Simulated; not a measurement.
# CCSD/STO-3G run of GaH3F− (SMILES [F][GaH3-])

Aim: the energy change on altering one bond length of GaH3F− at CCSD/STO-3G, from 2 runs. 

The results are computed with an electronic-structure code.

27 further runs of the same task are left out: 26 that didn't finish, 1 set aside as unsound or not needed.

## 1. The structure to begin with

GaH3F− has 5 atoms, charge -1, and is taken as a singlet. As SMILES, `[F][GaH3-]`. Geometry: a GFN2-xTB relaxation, a rough one for these elements and not checked as a minimum.

Bond lengths: F1–Ga2 1.781 Å, Ga2–H3 1.554 Å, Ga2–H4 1.555 Å, Ga2–H5 1.553 Å. Angles: F1–Ga2–H3 106.4°, F1–Ga2–H4 106.1°, F1–Ga2–H5 106.7°, H3–Ga2–H4 112.4°, H3–Ga2–H5 112.1°, H4–Ga2–H5 112.7°.

## 2. A single-point energy at CCSD/STO-3G

input.yaml

```yaml
crystal:
  periodic: [false, false, false]
  atoms:
    - {symbol: F, position_ang: [-0.500550, -0.495900, 1.533090]}
    - {symbol: Ga, position_ang: [0.029420, 0.026920, -0.084310]}
    - {symbol: H, position_ang: [-0.873870, 1.229730, -0.473840]}
    - {symbol: H, position_ang: [-0.177300, -1.196140, -1.021500]}
    - {symbol: H, position_ang: [1.522310, 0.435400, 0.046550]}
basis:
  gaussian: {orbitals: STO-3G}
total_charge: -1
correlation: {method: ccsd, frozen_orbitals: {F: 1, Ga: 9, H: 0}}
scf: {omitted_lower_state_checks: [cluster_reference, increment]}
accuracy: high
```

The run is started by

```
$ dft run input.yaml --threads 1 --pin off --max-ram 2610MiB --events-out events.jsonl --progress --plain --runs-dir runs
```

Standard output:

```text
Warning: RAYON_NUM_THREADS=1 ignored (pool sized by the plan → 1); use --threads N
Functional definition: HF
  name "HF"
  exchange = exact_x
  correlation = 0
these checks for a lower state are left out or cut short: cluster_reference, increment
388 factors; integrals over basis functions are off by at most 2.8e-8 eV
mean field evaluation 1: about -54436.9230 eV, gradient 9.9e0 eV
mean field evaluation 2: about -54436.9648 eV, gradient 9.9e0 eV
mean field evaluation 4: about -54437.7426 eV, gradient 5.9e-1 eV
mean field evaluation 8: about -54437.7449 eV, gradient 1.8e-2 eV
mean field -54437.74491149 eV, -2000.5502262683 hartree, gradient 6.9e-9 eV, S^2 0.000000; 0 other end points of the search recorded, 0 dependent functions left out
10 core orbitals not correlated: weight in the atoms' cores, before any rotation towards them, 1.000 or more for the frozen orbitals, at most 0.000 for the correlated occupied ones
reference -54437.74491149 eV, -2000.5502262683 hartree; 12, 12 occupied and 4, 4 virtual orbitals, 388 factors
second order -1.78274877 eV of doubles, -0.00000000 eV of singles
cycle   1  -2.03086317 eV  change   -2.5e-1 eV  update   9.2e-2
cycle   2  -2.29185683 eV  change   -2.6e-1 eV  update   3.7e-2
cycle   3  -2.38370934 eV  change   -9.2e-2 eV  update   2.6e-2
cycle   4  -2.38708282 eV  change   -3.4e-3 eV  update   8.6e-3
cycle   5  -2.38597617 eV  change    1.1e-3 eV  update   4.0e-3
cycle   6  -2.38748340 eV  change   -1.5e-3 eV  update   2.1e-3
cycle   7  -2.38813489 eV  change   -6.5e-4 eV  update   8.8e-4
cycle   8  -2.38808127 eV  change    5.4e-5 eV  update   1.9e-4
cycle   9  -2.38807924 eV  change    2.0e-6 eV  update   7.0e-5
cycle  10  -2.38808506 eV  change   -5.8e-6 eV  update   2.9e-5
cycle  11  -2.38808318 eV  change    1.9e-6 eV  update   1.3e-5
cycle  12  -2.38808315 eV  change    3.6e-8 eV  update   6.1e-6
cycle  13  -2.38808633 eV  change   -3.2e-6 eV  update   2.4e-6
cycle  14  -2.38808761 eV  change   -1.3e-6 eV  update   8.6e-7
cycle  15  -2.38808743 eV  change    1.7e-7 eV  update   2.8e-7
cycle  16  -2.38808742 eV  change    1.2e-8 eV  update   1.1e-7
cycle  17  -2.38808729 eV  change    1.3e-7 eV  update   5.6e-8
cycle  18  -2.38808732 eV  change   -3.0e-8 eV  update   3.4e-8
cycle  19  -2.38808650 eV  change    8.3e-7 eV  update   1.4e-7
cycle  20  -2.38808629 eV  change    2.1e-7 eV  update   6.9e-8
cycle  21  -2.38808622 eV  change    6.8e-8 eV  update   2.0e-8
cycle  22  -2.38808622 eV  change    4.9e-9 eV  update   8.3e-9
cycle  23  -2.38808622 eV  change   -4.8e-9 eV  update   4.5e-9
cycle  24  -2.38808622 eV  change  -8.7e-10 eV  update   2.4e-9
Total energy: -54440.13299771 eV, -2000.6379868183 hartree
Checks for a lower state left out: cluster_reference, increment
```

Wall time 0.22 s (1 thread of Arm Neoverse V2, shared host).

## 3. The distorted shape

job.yaml

```yaml
crystal:
  periodic: [false, false, false]
  atoms:
    - {symbol: F, position_ang: [-0.633034, -0.626596, 1.937414]}
    - {symbol: Ga, position_ang: [0.029420, 0.026920, -0.084310]}
    - {symbol: H, position_ang: [-0.873870, 1.229730, -0.473840]}
    - {symbol: H, position_ang: [-0.177300, -1.196140, -1.021500]}
    - {symbol: H, position_ang: [1.522310, 0.435400, 0.046550]}
basis:
  gaussian:
    orbitals: STO-3G
scf:
  omitted_lower_state_checks: [cluster_reference, increment]
correlation:
  method: ccsd
  frozen_orbitals: {F: 1, Ga: 9, H: 0}
total_charge: -1
accuracy: high
```

The run is started by

```
$ dft run job.yaml --threads 1 --pin off --max-ram 2610MiB --events-out events.jsonl --progress --plain --runs-dir runs
```

Standard output:

```text
Warning: RAYON_NUM_THREADS=1 ignored (pool sized by the plan → 1); use --threads N
[... 4 set-up lines as earlier in the session ...]
these checks for a lower state are left out or cut short: cluster_reference, increment
377 factors; integrals over basis functions are off by at most 2.5e-8 eV
mean field evaluation 1: about -54434.9495 eV, gradient 1.2e1 eV
mean field evaluation 2: about -54434.9720 eV, gradient 1.2e1 eV
mean field evaluation 4: about -54436.1574 eV, gradient 1.1e0 eV
mean field evaluation 8: about -54436.1696 eV, gradient 3.8e-4 eV
mean field -54436.16816494 eV, -2000.4922819014 hartree, gradient 1.7e-8 eV, S^2 0.000000; 0 other end points of the search recorded, 0 dependent functions left out; unrestricted orbitals would lower it
10 core orbitals not correlated: weight in the atoms' cores, before any rotation towards them, 1.000 or more for the frozen orbitals, at most 0.000 for the correlated occupied ones
reference -54436.16816494 eV, -2000.4922819014 hartree; 12, 12 occupied and 4, 4 virtual orbitals, 377 factors
second order -1.96864450 eV of doubles, -0.00000000 eV of singles
cycle   1  -2.35938003 eV  change   -3.9e-1 eV  update   1.0e-1
cycle   2  -2.72662810 eV  change   -3.7e-1 eV  update   4.7e-2
cycle   3  -2.85983276 eV  change   -1.3e-1 eV  update   2.9e-2
cycle   4  -2.86494761 eV  change   -5.1e-3 eV  update   8.0e-3
cycle   5  -2.86497318 eV  change   -2.6e-5 eV  update   4.0e-3
cycle   6  -2.86694310 eV  change   -2.0e-3 eV  update   2.6e-3
cycle   7  -2.86719606 eV  change   -2.5e-4 eV  update   2.0e-3
cycle   8  -2.86646223 eV  change    7.3e-4 eV  update   1.5e-3
cycle   9  -2.86671809 eV  change   -2.6e-4 eV  update   7.1e-4
cycle  10  -2.86656559 eV  change    1.5e-4 eV  update   2.4e-4
cycle  11  -2.86655522 eV  change    1.0e-5 eV  update   1.3e-4
cycle  12  -2.86660011 eV  change   -4.5e-5 eV  update   6.6e-5
cycle  13  -2.86662291 eV  change   -2.3e-5 eV  update   3.3e-5
cycle  14  -2.86663361 eV  change   -1.1e-5 eV  update   1.4e-5
cycle  15  -2.86662481 eV  change    8.8e-6 eV  update   7.8e-6
cycle  16  -2.86662249 eV  change    2.3e-6 eV  update   4.6e-6
cycle  17  -2.86662316 eV  change   -6.7e-7 eV  update   2.6e-6
cycle  18  -2.86662370 eV  change   -5.4e-7 eV  update   1.2e-6
cycle  19  -2.86662455 eV  change   -8.5e-7 eV  update   7.3e-7
cycle  20  -2.86662463 eV  change   -8.0e-8 eV  update   5.0e-7
cycle  21  -2.86662465 eV  change   -1.7e-8 eV  update   3.9e-7
cycle  22  -2.86662473 eV  change   -8.1e-8 eV  update   3.0e-7
cycle  23  -2.86662455 eV  change    1.8e-7 eV  update   1.9e-7
cycle  24  -2.86662466 eV  change   -1.1e-7 eV  update   1.1e-7
cycle  25  -2.86662468 eV  change   -1.1e-8 eV  update   5.6e-8
cycle  26  -2.86662465 eV  change    3.0e-8 eV  update   4.6e-8
cycle  27  -2.86662398 eV  change    6.7e-7 eV  update   1.6e-7
cycle  28  -2.86662386 eV  change    1.2e-7 eV  update   7.5e-8
cycle  29  -2.86662371 eV  change    1.5e-7 eV  update   3.8e-8
cycle  30  -2.86662366 eV  change    4.6e-8 eV  update   2.3e-8
cycle  31  -2.86662364 eV  change    2.3e-8 eV  update   1.6e-8
cycle  32  -2.86662364 eV  change    4.0e-9 eV  update   1.1e-8
cycle  33  -2.86662364 eV  change   -6.7e-9 eV  update   6.6e-9
cycle  34  -2.86662365 eV  change   -2.1e-9 eV  update   4.0e-9
cycle  35  -2.86662365 eV  change   -1.7e-9 eV  update   2.5e-9
Total energy: -54439.03478858 eV, -2000.5976283774 hartree
Checks for a lower state left out: cluster_reference, increment
```

It took 0.24 s on 1 thread of Arm Neoverse V2, shared host.

## 4. Summary of results

Level: CCSD/STO-3G, 10 core orbitals frozen.

| quantity | value |
| --- | --- |
| first shape: total energy | -2000.63799 Eh |
| first shape: correlation energy (10 core orbitals frozen) | -87.8 mEh |
| first shape: T1 diagnostic | 0.022 |
| distorted shape: total energy | -2000.59763 Eh |
| distorted shape: correlation energy (10 core orbitals frozen) | -105.3 mEh |
| distorted shape: T1 diagnostic | 0.024 |
| energy change with the F1–Ga2 bond stretched from 1.781 to 2.226 Å | 1.098 eV |

**Reading.** With the F1–Ga2 bond stretched from 1.781 to 2.226 Å the energy rises by 1.10 eV (25 kcal/mol). The first shape isn't relaxed at this level, so the change isn't measured from a minimum. The minimal basis adds a large error of its own. The T1 diagnostic (first shape) of 0.022 is above the customary mark for such species, so a single reference may not serve. The T1 diagnostic (distorted shape) of 0.024 is above the customary mark for such species, so a single reference may not serve. The restricted solution (distorted shape) is unstable to spin breaking: an unrestricted one lies lower.
